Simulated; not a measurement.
# KNb2S4: the cost of one run

Computed with an electronic-structure code (DFT PBE+D3(BJ), scalar-relativistic, plane waves, PAW, unless a step's input says otherwise).

2 further runs of the same task are left out: 1 that didn't finish, 1 set aside as unsound or not needed.

**1. The structure to begin with**

The structure is trigonal, space group P-3m1 (No. 164). Conventional cell: a = 3.472 Å, b = 3.472 Å, c = 17.158 Å, α = 90.00°, β = 90.00°, γ = 120.00°. Around Cs (site symmetry -3m) lie 6 S at 3.36 Å and 6 Cs at 3.47 Å. Nb (site symmetry 3m) is surrounded by 6 S at 2.50 to 2.54 Å. Around S (site symmetry 3m) lie 3 Nb at 2.54 Å and 3 Cs at 3.36 Å. S (site symmetry 3m) has 3 Nb at 2.50 Å as nearest neighbours.

Coordinates:

```
CELL_PARAMETERS angstrom
3.47216 0.00000 0.00000
-1.73608 3.00698 0.00000
0.00000 0.00000 17.15767
ATOMIC_POSITIONS crystal
Cs 0.00000 0.00000 0.50000
Nb 0.00000 0.00000 0.25212
Nb 0.00000 0.00000 0.74787
S 0.33333 0.66667 0.34283
S 0.66667 0.33333 0.65717
S 0.66667 0.33333 0.83488
S 0.33333 0.66667 0.16512
```

The structure comes from the Materials Project (structure only).

**2. Substitution of an element, cell strained: Cs → K, first probe**

Against the listed cell: K takes all sites of Cs, and lengths are scaled by 0.975 as a first guess of the size; strain xx, yy, zz, yz, xz, xy = +0.7, +0.7, -0.8, +0.0, +0.0, +0.0 %; atoms moved by 0.06 Å root mean square, at most 0.10 Å.

input.yaml

```yaml
crystal:
  lattice:
    - [3.4105020303, 0.0, 0.0]
    - [-1.7052510151, 2.9535813979, 0.0]
    - [0.0, 0.0, 16.6020100725]
  atoms:
    - { symbol: K, position: [0.0, 0.0, 0.5] }
    - { symbol: Nb, position: [0.0, 0.0, 0.2506504827] }
    - { symbol: Nb, position: [0.0, 0.0, 0.7493495173] }
    - { symbol: S, position: [0.3333333333, 0.6666666667, 0.3487264032] }
    - { symbol: S, position: [0.6666666667, 0.3333333333, 0.6512735968] }
    - { symbol: S, position: [0.6666666667, 0.3333333333, 0.8372927078] }
    - { symbol: S, position: [0.3333333333, 0.6666666667, 0.1627072922] }
basis:
  ecutwfc: 420
kpoints:
  mp_grid: { grid: [6, 6, 1] }
hamiltonian:
  xc: pbe
  dispersion: d3bj
scf:
  occupations: { method: gaussian, width: 0.1 }
output:
  forces: true
  stress: true
  eigenvalues: true
```

The run is started by

```sh
$ dft run input.yaml --threads 1 --pin off --max-ram 2560MiB --backend cpu --events-out ev --progress --plain --runs-dir out
```

Q: Estimate wall time and peak memory on 1 thread of Arm Neoverse V2, shared host.

About 2.6 s, with a peak of 0.4 GiB.
